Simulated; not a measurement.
# CuNi2: properties of a relaxed candidate, part 2 of 4

The task, for CuNi2: see whether it has a gap, which orbitals make up the states near it and how charge is shared, tighten the relaxation and test it by its phonons.

DFT PBE, scalar-relativistic, plane waves, PAW. Earlier steps stand in the parts before.

### Step 3. Relaxing to 0.001 eV/Å, on the response runs' mesh and smearing

input.yaml

```yaml
crystal:
  lattice:
    - [4.3354706836, 0.0, 0.0]
    - [-2.1677353418, 3.7546277494, 0.0]
    - [0.0, 0.0, 4.13708313]
  atoms:
    - { symbol: Cu, position: [0.6666666667, 0.3333333333, 0.0] }
    - { symbol: Cu, position: [0.3333333333, 0.6666666667, 0.0] }
    - { symbol: Ni, position: [0.0, 0.0, 0.0], spin: 0.43 }
    - { symbol: Ni, position: [0.0, 0.3277794623, 0.5], spin: 0.53 }
    - { symbol: Ni, position: [0.6722205377, 0.6722205377, 0.5], spin: 0.53 }
    - { symbol: Ni, position: [0.3277794623, 0.0, 0.5], spin: 0.53 }
basis:
  ecutwfc: 420
kpoints:
  mp_grid: { grid: [12, 12, 10] }
hamiltonian:
  xc: pbe
scf:
  occupations: { method: gaussian, width: 0.2 }
output:
  forces: true
  stress: true
  eigenvalues: true
  populations: true
magnetization:
  spin_polarized: true
relax:
  adjacent_minimum: "off"
  f_tol: 0.001
  max_steps: 60
  cell: { stress_tol: 0.01 }
```

Launch:

```console
$ dft run input.yaml --threads 4 --pin off --max-ram 8192MiB --backend cpu --events-out ev --progress --plain --runs-dir out
```

What it wrote:

```text
Warning: RAYON_NUM_THREADS=4 ignored (pool sized by the plan → 4); use --threads N
Engine: dft, x86_64-unknown-linux-gnu
Pseudopotentials: kind: paw
Pseudopotential: Cu, paw, valence charge 19, recommended cutoff 420 eV (normal), Cu.paw
Pseudopotential: Ni, paw, valence charge 18, recommended cutoff 420 eV (normal), Ni.paw
Functional definition: PBE
  parameter kappa = 0.804
  parameter beta = 0.06672455060314922
  exchange = pbe_x(kappa = kappa, mu = beta*pi^2/3)
  correlation = pbe_c(beta = beta)
Crystal: 6 atoms, lattice volume = 67.344 Å³
Basis set: ecut = 420 eV, 1303 PW (Γ), exchange–correlation on 60×60×60 points (8 copies of the dense FFT grid, shifted against one another)
Bands: 68, of which v1, the nominal top of the filled ones, is band 55 counted from 1 (54 counted from 0)
Symmetry: 12 space group operations
Space group: P-62m (ITA 189), of the structure as read, at distance tolerance 4.1e-5 Å
Magnetic group: BNS 189.221 (UNI 1451), of the structure as read, at distance tolerance 4.1e-5 Å
k-points: 114 of 1440 (time reversal used)
Non-local potential: Cu, projectors of the file, l = 0: 3, l = 1: 2, l = 2: 3, l = 3: 1
Non-local potential: Ni, projectors of the file, l = 0: 3, l = 1: 2, l = 2: 3, l = 3: 1
PAW form: soft (Blöchl's): semilocal exchange-correlation on the pseudo side does not see the compensation charge
PAW one-centre angular grid: Cu, 590 points (default); XC on 64 Gauss nodes
PAW one-centre angular grid: Ni, 590 points (default); XC on 64 Gauss nodes
Initial density: superposition of atomic densities (chi_scale 0.1, normalization cell)
Starting moments: Σ|m| = 2.02 μB on 4 of 6 sites
Initial wavefunctions: pseudopotential atomic-orbital guess
Functional: x = pbe(κ = 0.804, μ = 0.2195149727645171), c = pbe(β = 0.06672455060314922)
SCF iter   1: F=—  HF=-36606.828398 eV  |F-HF|=—  |Δ(HF+E_count)|=         —  Δρ=2.10e-1 (↑1.74e-1 ↓2.10e-1)  dr2=8.26e1  dr2_m=2.12e-1  M=2.069 μB ∫|m|=2.176 μB  β_m=0.30  ethr=3.10e-3  ⟨swp⟩=4.6  Hψ=46159  notcnv=0  defer=124
Mixer restart at iter 1: flushing history
preconditioner: auto → Kerker (q_TF=auto, 2.961 Å⁻¹)  [metal: Δε(μ)=0.001 eV  Ē_g=8.402 eV  σ=0.200 eV  W_gap=0.00  n_scr=26 (ndim 8)  ℏωp=35.6 eV  f_vac=0.000  D(μ)=14.85/eV (n_scr^D=290)]
spin=Collinear: Kerker preconditioning applied to the charge; magnetization (m = ρ↑ − ρ↓) channel mixes plain (no charge-response kernel on spin).
SCF iter   2: F=—  HF=-36610.483359 eV  |F-HF|=—  |Δ(HF+E_count)|=    3.65e0  Δρ=7.87e-2 (↑6.52e-2 ↓7.87e-2)  dr2=5.74e0  dr2_m=6.91e-2  M=1.964 μB ∫|m|=2.157 μB  β_m=0.26  ethr=3.10e-3  ⟨swp⟩=3.0  Hψ=41039  notcnv=0  defer=978
SCF iter   3: F=—  HF=-36607.325396 eV  |F-HF|=—  |Δ(HF+E_count)|=    3.16e0  Δρ=2.14e-2 (↑2.14e-2 ↓1.86e-2)  dr2=1.69e0  dr2_m=3.75e-2  M=2.015 μB ∫|m|=2.209 μB  β_m=0.37  ethr=3.10e-3  ⟨swp⟩=2.8  Hψ=32868  notcnv=0  defer=1151
SCF iter   4: F=—  HF=-36608.502603 eV  |F-HF|=—  |Δ(HF+E_count)|=    1.18e0  Δρ=2.65e-2 (↑2.43e-2 ↓2.65e-2)  dr2=2.57e0  dr2_m=5.75e-3  M=1.953 μB ∫|m|=2.204 μB  β_m=0.46  ethr=1.54e-3  ⟨swp⟩=2.0  Hψ=23515  notcnv=0  defer=1151
SCF iter   5: F=—  HF=-36609.027496 eV  |F-HF|=—  |Δ(HF+E_count)|=   5.25e-1  Δρ=1.60e-2 (↑1.10e-2 ↓1.60e-2)  dr2=3.13e-1  dr2_m=6.62e-3  M=1.800 μB ∫|m|=2.122 μB  β_m=0.73  ethr=1.54e-3  ⟨swp⟩=2.1  Hψ=20774  notcnv=0  defer=1174
SCF iter   6: F=—  HF=-36609.034215 eV  |F-HF|=—  |Δ(HF+E_count)|=   6.72e-3  Δρ=1.50e-2 (↑1.45e-2 ↓1.50e-2)  dr2=3.69e-1  dr2_m=4.01e-4  M=1.715 μB ∫|m|=2.020 μB  β_m=0.70  ethr=2.85e-4  ⟨swp⟩=2.0  Hψ=25306  notcnv=0  defer=1208
SCF iter   7: F=—  HF=-36609.015194 eV  |F-HF|=—  |Δ(HF+E_count)|=         —  Δρ=4.93e-3 (↑3.32e-3 ↓4.93e-3)  dr2=3.10e-2  dr2_m=5.94e-4  M=1.754 μB ∫|m|=2.051 μB  β_m=0.70  ethr=2.85e-4  ⟨swp⟩=2.0  Hψ=22775  notcnv=0  defer=1214
Mixer restart at iter 7: flushing history
SCF iter   8: F=—  HF=-36609.022613 eV  |F-HF|=—  |Δ(HF+E_count)|=   7.42e-3  Δρ=8.60e-3 (↑4.82e-3 ↓8.60e-3)  dr2=8.05e-2  dr2_m=2.42e-3  M=1.736 μB ∫|m|=2.034 μB  β_m=0.70  ethr=2.82e-5  ⟨swp⟩=2.0  Hψ=30630  notcnv=0  defer=1216
SCF iter   9: F=—  HF=-36609.012231 eV  |F-HF|=—  |Δ(HF+E_count)|=   1.04e-2  Δρ=8.91e-4 (↑7.22e-4 ↓8.91e-4)  dr2=2.10e-3  dr2_m=2.05e-5  M=1.742 μB ∫|m|=2.042 μB  β_m=0.85  ethr=2.82e-5  ⟨swp⟩=2.0  Hψ=27812  notcnv=0  defer=1201
SCF iter  10: F=—  HF=-36609.012913 eV  |F-HF|=—  |Δ(HF+E_count)|=   6.82e-4  Δρ=2.01e-3 (↑1.71e-3 ↓2.01e-3)  dr2=6.67e-3  dr2_m=5.13e-5  M=1.735 μB ∫|m|=2.035 μB  β_m=0.85  ethr=1.91e-6  ⟨swp⟩=2.0  Hψ=28427  notcnv=0  defer=1210
SCF iter  11: F=—  HF=-36609.011748 eV  |F-HF|=—  |Δ(HF+E_count)|=   1.16e-3  Δρ=4.84e-4 (↑3.52e-4 ↓4.84e-4)  dr2=2.65e-4  dr2_m=1.18e-5  M=1.736 μB ∫|m|=2.038 μB  β_m=0.74  ethr=1.91e-6  ⟨swp⟩=2.0  Hψ=28194  notcnv=0  defer=1205
SCF iter  12: F=—  HF=-36609.011857 eV  |F-HF|=—  |Δ(HF+E_count)|=   1.09e-4  Δρ=4.36e-4 (↑2.30e-4 ↓4.36e-4)  dr2=1.77e-4  dr2_m=1.53e-5  M=1.739 μB ∫|m|=2.040 μB  β_m=0.87  ethr=2.41e-7  ⟨swp⟩=2.2  Hψ=20505  notcnv=0  defer=1205
SCF iter  13: F=—  HF=-36609.011951 eV  |F-HF|=—  |Δ(HF+E_count)|=   9.38e-5  Δρ=3.16e-4 (↑2.91e-4 ↓3.16e-4)  dr2=1.18e-4  dr2_m=1.67e-6  M=1.739 μB ∫|m|=2.041 μB  β_m=0.64  ethr=1.61e-7  ⟨swp⟩=2.0  Hψ=24740  notcnv=0  defer=1204
SCF iter  14: F=—  HF=-36609.011894 eV  |F-HF|=—  |Δ(HF+E_count)|=   5.71e-5  Δρ=6.07e-5 (↑2.88e-5 ↓6.07e-5)  dr2=2.97e-6  dr2_m=5.41e-7  M=1.741 μB ∫|m|=2.042 μB  β_m=0.72  ethr=1.07e-7  ⟨swp⟩=2.0  Hψ=22409  notcnv=0  defer=1205
SCF iter  15: F=—  HF=-36609.011898 eV  |F-HF|=—  |Δ(HF+E_count)|=   4.69e-6  Δρ=2.73e-5 (↑1.51e-5 ↓2.73e-5)  dr2=5.39e-7  dr2_m=1.09e-7  M=1.741 μB ∫|m|=2.042 μB  β_m=0.83  ethr=2.70e-9  ⟨swp⟩=2.0  Hψ=21645  notcnv=0  defer=1205
SCF iter  16: F=—  HF=-36609.011899 eV  |F-HF|=—  |Δ(HF+E_count)|=   3.29e-7  Δρ=2.02e-5 (↑8.72e-6 ↓2.02e-5)  dr2=3.70e-7  dr2_m=4.00e-8  M=1.741 μB ∫|m|=2.042 μB  β_m=0.91  ethr=4.90e-10  ⟨swp⟩=2.0  Hψ=23627  notcnv=0  defer=1205
SCF iter  17: F=—  HF=-36609.011899 eV  |F-HF|=—  |Δ(HF+E_count)|=  4.73e-10  Δρ=6.98e-6 (↑6.98e-6 ↓5.67e-6)  dr2=5.69e-8  dr2_m=1.30e-9  M=1.741 μB ∫|m|=2.043 μB  β_m=0.91  ethr=3.36e-10  ⟨swp⟩=2.0  Hψ=20273  notcnv=0  defer=1205
SCF iter  18: F=—  HF=-36609.011899 eV  |F-HF|=—  |Δ(HF+E_count)|=   4.91e-9  Δρ=1.21e-5 (↑5.42e-6 ↓1.21e-5)  dr2=1.95e-7  dr2_m=7.04e-9  M=1.741 μB ∫|m|=2.043 μB  β_m=0.84  ethr=5.17e-11  ⟨swp⟩=2.0  Hψ=24404  notcnv=0  defer=1205
SCF iter  19: F=-36609.011899 eV  HF=-36609.011899 eV  |F-HF|=4.95e-10  |Δ(HF+E_count)|=   7.80e-9  Δρ=7.14e-7 (↑3.99e-7 ↓7.14e-7)  dr2=5.47e-10  dr2_m=7.73e-11  M=1.741 μB ∫|m|=2.043 μB  ethr=5.17e-11  ⟨swp⟩=7.9  Hψ=64687  notcnv=0
SCF 1 converged in 19 iterations: F = -36609.011899 eV  dr2 = 5.47e-10
relax step   1: F+E_penalty+E_count = -36609.01189870 eV  Δ(F+E_penalty+E_count) = +0.000e0 eV  max|allowed force component| = 3.052e-2 eV/Å  Δτ_max = 0.0000 Å  P = +0.155 GPa  Ω = 67.344 Å³  (19 SCF iters, dr2 threshold 1.00e-7 eV, accepted)
[... 15 lines left out ...]
relax step   2: F+E_penalty+E_count = -36609.01200682 eV  Δ(F+E_penalty+E_count) = -1.081e-4 eV  max|allowed force component| = 2.171e-2 eV/Å  Δτ_max = 0.0007 Å  P = +0.080 GPa  Ω = 67.370 Å³  energy of the carried Pulay correction = -1.368e-5 eV  (7 SCF iters, dr2 threshold 1.88e-7 eV, accepted)
[... 16 lines left out ...]
relax step   3: F+E_penalty+E_count = -36609.01209283 eV  Δ(F+E_penalty+E_count) = -8.601e-5 eV  max|allowed force component| = 8.729e-4 eV/Å  Δτ_max = 0.0018 Å  P = +0.010 GPa  Ω = 67.392 Å³  energy of the carried Pulay correction = -2.499e-5 eV  (11 SCF iters, dr2 threshold 5.95e-8 eV, accepted)
[... 13 lines left out ...]
relax step   4: F+E_penalty+E_count = -36609.01209017 eV  Δ(F+E_penalty+E_count) = +2.663e-6 eV  max|allowed force component| = 4.923e-5 eV/Å  Δτ_max = 0.0001 Å  P = -0.005 GPa  Ω = 67.398 Å³  energy of the carried Pulay correction = -2.796e-5 eV  (8 SCF iters, dr2 threshold 8.16e-10 eV, accepted)
[... 17 lines left out ...]
relax step   5: F+E_penalty+E_count = -36609.01212327 eV  Δ(F+E_penalty+E_count) = -3.310e-5 eV  max|allowed force component| = 4.533e-5 eV/Å  Δτ_max = 0.0000 Å  P = -0.006 GPa  Ω = 67.398 Å³  stress off target by 8.85e-3 GPa  SCF on the basis re-selected at this cell (its energy is not comparable with the rows above)  (13 SCF iters)
basis re-selected at this cell: Δ(F+E_penalty+E_count) = -3.310e-5 eV, ΔP = -0.001 GPa vs the last step (what re-selecting the basis moved, of the pressure what is left beyond the Pulay correction that the steps carried, after the strain that the cell walked since its last selection, with what the two solves' SCF thresholds leave and, on support functions, any second-order correction that the steps lacked; it is no measure of the basis error at this ecutwfc). This SCF's stress stands 8.85e-3 GPa from its target on what of the cell is left free (relax.cell.stress_tol is 1.00e-2 GPa) and its largest allowed force component is 4.53e-5 eV/Å (relax.f_tol is 1.00e-3 eV/Å): within both
SCF converged after 13 iterations
Magnetization: 1.7432 μB (55.8716 up, 54.1284 down)
Absolute magnetization: 2.0473 μB (∫|ρ↑−ρ↓|, with the PAW one-centre terms)
Spin contamination: 0.0336 ħ² per cell (⟨S²⟩ above its minimum at these occupations)
Per-site moments (μB) at R_I (Å): [(0.013181368475364682, 1.0333142102463575), (0.013181368475364505, 1.0333142102463575), (0.4131027409298117, 1.0333142102463577), (0.47455538210598075, 1.017969508018374), (0.47455538210598097, 1.0179695080183737), (0.4745553821059802, 1.0179695080183737)]
Free energy (F): -36609.012123 eV
Harris-Foulkes:  -36609.012123 eV  (|F-HF|=0.00e0)
Internal energy: -36608.834730 eV  (E = F + TS)
E sigma→0 (E₀):  -36608.923427 eV
Entropy (-TS):   -0.177393 eV (-29.565 meV/atom)
Fermi energy:    17.414854 eV
--- Per-component energies (eV) ---
  E_band       = -1858.994467
  E_kinetic    = 1729.567310
  E_local      = -21902.191991  (includes V_loc(G=0)·N_el)
  E_nonlocal   = 3325.486794
  E_hartree    = 9332.623126
  E_xc         = -517.851185
  E_vxc        = -667.917011  (∫ρ·V_xc dr)
  E_paw        = -9847.143750  (= ΣΔE_a)
  E_vpaw       = -3009.188259  (= ΣTr[D̂ρ^β])
  E_aug_tail   = 0.002457  (compensation charges beyond the density's cutoff)
  E_ewald      = -18729.327490
  E_smearing   = -0.177393  (= −TS)
  E_closure    = -0.000000  (closes the sum)
  Σ components = -36609.012123   (vs F -36609.012123, Δ=0.00e0)
--- Forces (eV/Å), atoms counted from 1 ---
  atom   1  Cu     0.00000000    -0.00000000    -0.00000000
  atom   2  Cu     0.00000000     0.00000000    -0.00000000
  atom   3  Ni     0.00000000    -0.00000000    -0.00000000
  atom   4  Ni    -0.00002267     0.00003926     0.00000000
  atom   5  Ni    -0.00002267    -0.00003926    -0.00000000
  atom   6  Ni     0.00004533    -0.00000000     0.00000000
  max |Σ_I F_I| component: 2.52e-17 eV/Å
--- Stress (GPa, compression-positive) ---
       -0.004864       0.000000      -0.000000
       -0.000000      -0.004864       0.000000
       -0.000000       0.000000      -0.008853
  P = ⅓ Tr σ = -0.0062 GPa (-0.062 kbar)
--- Band table (eV; the first three rows and the last of 228) ---
  k-point 0 ↑: bands = ["-95.0072", "-94.9981", "-85.8279", "-85.8042", "-85.8042", "-85.6902", "-52.3955", "-52.3955", "-52.3773", "-52.3674", "-52.3474", "-52.3474", "-46.3393", "-46.3027", "-46.3027", "-46.2459", "-46.2385", "-46.1736", "-46.1736", "-46.0910", "-46.0910", "-46.0855", "-46.0246", "-46.0246", "8.3904", "12.6943", "13.6961", "13.6961", "13.7881", "13.7881", "13.8291", "14.0112", "14.0919", "14.0919", "14.6160", "14.6160", "15.0107", "15.0107", "15.0627", "15.1224", "15.3034", "15.5307", "15.5307", "15.7088", "15.7088", "15.7227", "15.7227", "16.2323", "16.6615", "16.6615", "16.6828", "16.7063", "16.7063", "16.8755", "16.8883", "16.8883", "21.5181", "21.5181", "21.9586", "22.1138", "22.1138", "22.1689", "22.4784", "28.8719", "28.8719", "29.3412", "29.6273", "29.6273"]
[... 3 lines left out ...]
--- Relaxed structure (4 steps of the walk, 4 accepted, 1 SCFs on fresh bases) ---
  F+E_penalty+E_count = -36609.01212327 eV   max|allowed force component| = 4.533e-5 eV/Å   (the final SCF, on the basis selected at the relaxed cell)
  cell:  # Å, volume = 67.3982 Å³
    - [4.338794454132366, 0.0, 0.0]
    - [-2.169397227066183, 3.7575062190776656, 0.0]
    - [0.0, 0.0, 4.134085157515537]
  atoms:
    - { symbol: Cu, position: [0.666666666666667, 0.33333333333333337, 0.0] }
    - { symbol: Cu, position: [0.33333333333333337, 0.6666666666666669, 0.0] }
    - { symbol: Ni, position: [6.450530683745269e-21, -4.812737084541925e-21, 0.0] }
    - { symbol: Ni, position: [0.0, 0.3283833377831494, 0.5000000000000001] }
    - { symbol: Ni, position: [0.6716166622168508, 0.6716166622168508, 0.5000000000000001] }
    - { symbol: Ni, position: [0.3283833377831494, -4.8127370845418564e-21, 0.5000000000000001] }
--- Löwdin populations: 6 sites ---
  site symbol       q [e]    m [muB]
     0     Cu     18.7612     0.0217
     1     Cu     18.7612     0.0217
     2     Ni     17.8122     0.4102
     3     Ni     17.8254     0.4633
     4     Ni     17.8254     0.4633
     5     Ni     17.8254     0.4633
  spilling = 0.010813 (of n_electrons = 110.000000)
```

It took 5.6 min on 4 threads of AMD EPYC (Zen 3), shared host; peak memory 1.1 GiB.

Relaxation path:

| step | E - E(step 1) (eV/cell) | largest force component (eV/Å) | pressure (GPa) | volume (Å³) |
| --- | --- | --- | --- | --- |
| 1 | 0.0000 | 0.0305 | 0.16 | 67.34 |
| 2 | -0.0001 | 0.0217 | 0.08 | 67.37 |
| 3 | -0.0002 | 0.0009 | 0.01 | 67.39 |
| 4 | -0.0002 | 0.0000 | -0.01 | 67.40 |
| 5 | -0.0002 | 0.0000 | -0.01 | 67.40 |

Step 1 is the start. Step 5 repeats the geometry before it on a plane-wave basis chosen anew for that cell, so its energy need not be comparable with the rows above.

|  | before | after | change |
| --- | --- | --- | --- |
| a (Å) | 4.335 | 4.339 | +0.1 % |
| b (Å) | 4.335 | 4.339 | +0.1 % |
| c (Å) | 4.137 | 4.134 | -0.1 % |
| volume (Å³/atom) | 11.22 | 11.23 | +0.1 % |
| shortest distance (Å) | 2.461 | 2.468 | +0.3 % |
| space group (0.01 Å) | P-62m | P-62m | same |

Forces and stress were held to the start's 12 operations: a distortion of lower symmetry was not tested.

By site:

```
atom  moment in the atom's sphere (μB)  Löwdin electrons
 Cu1                              0.01             18.76
 Cu2                              0.01             18.76
 Ni3                              0.41             17.81
 Ni4                              0.47             17.83
 Ni5                              0.47             17.83
 Ni6                              0.47             17.83
```

The Löwdin counts miss 1.19 of the 110 electrons, which the atomic orbitals do not span, so they are no charges.

[end of part 2 of 4]
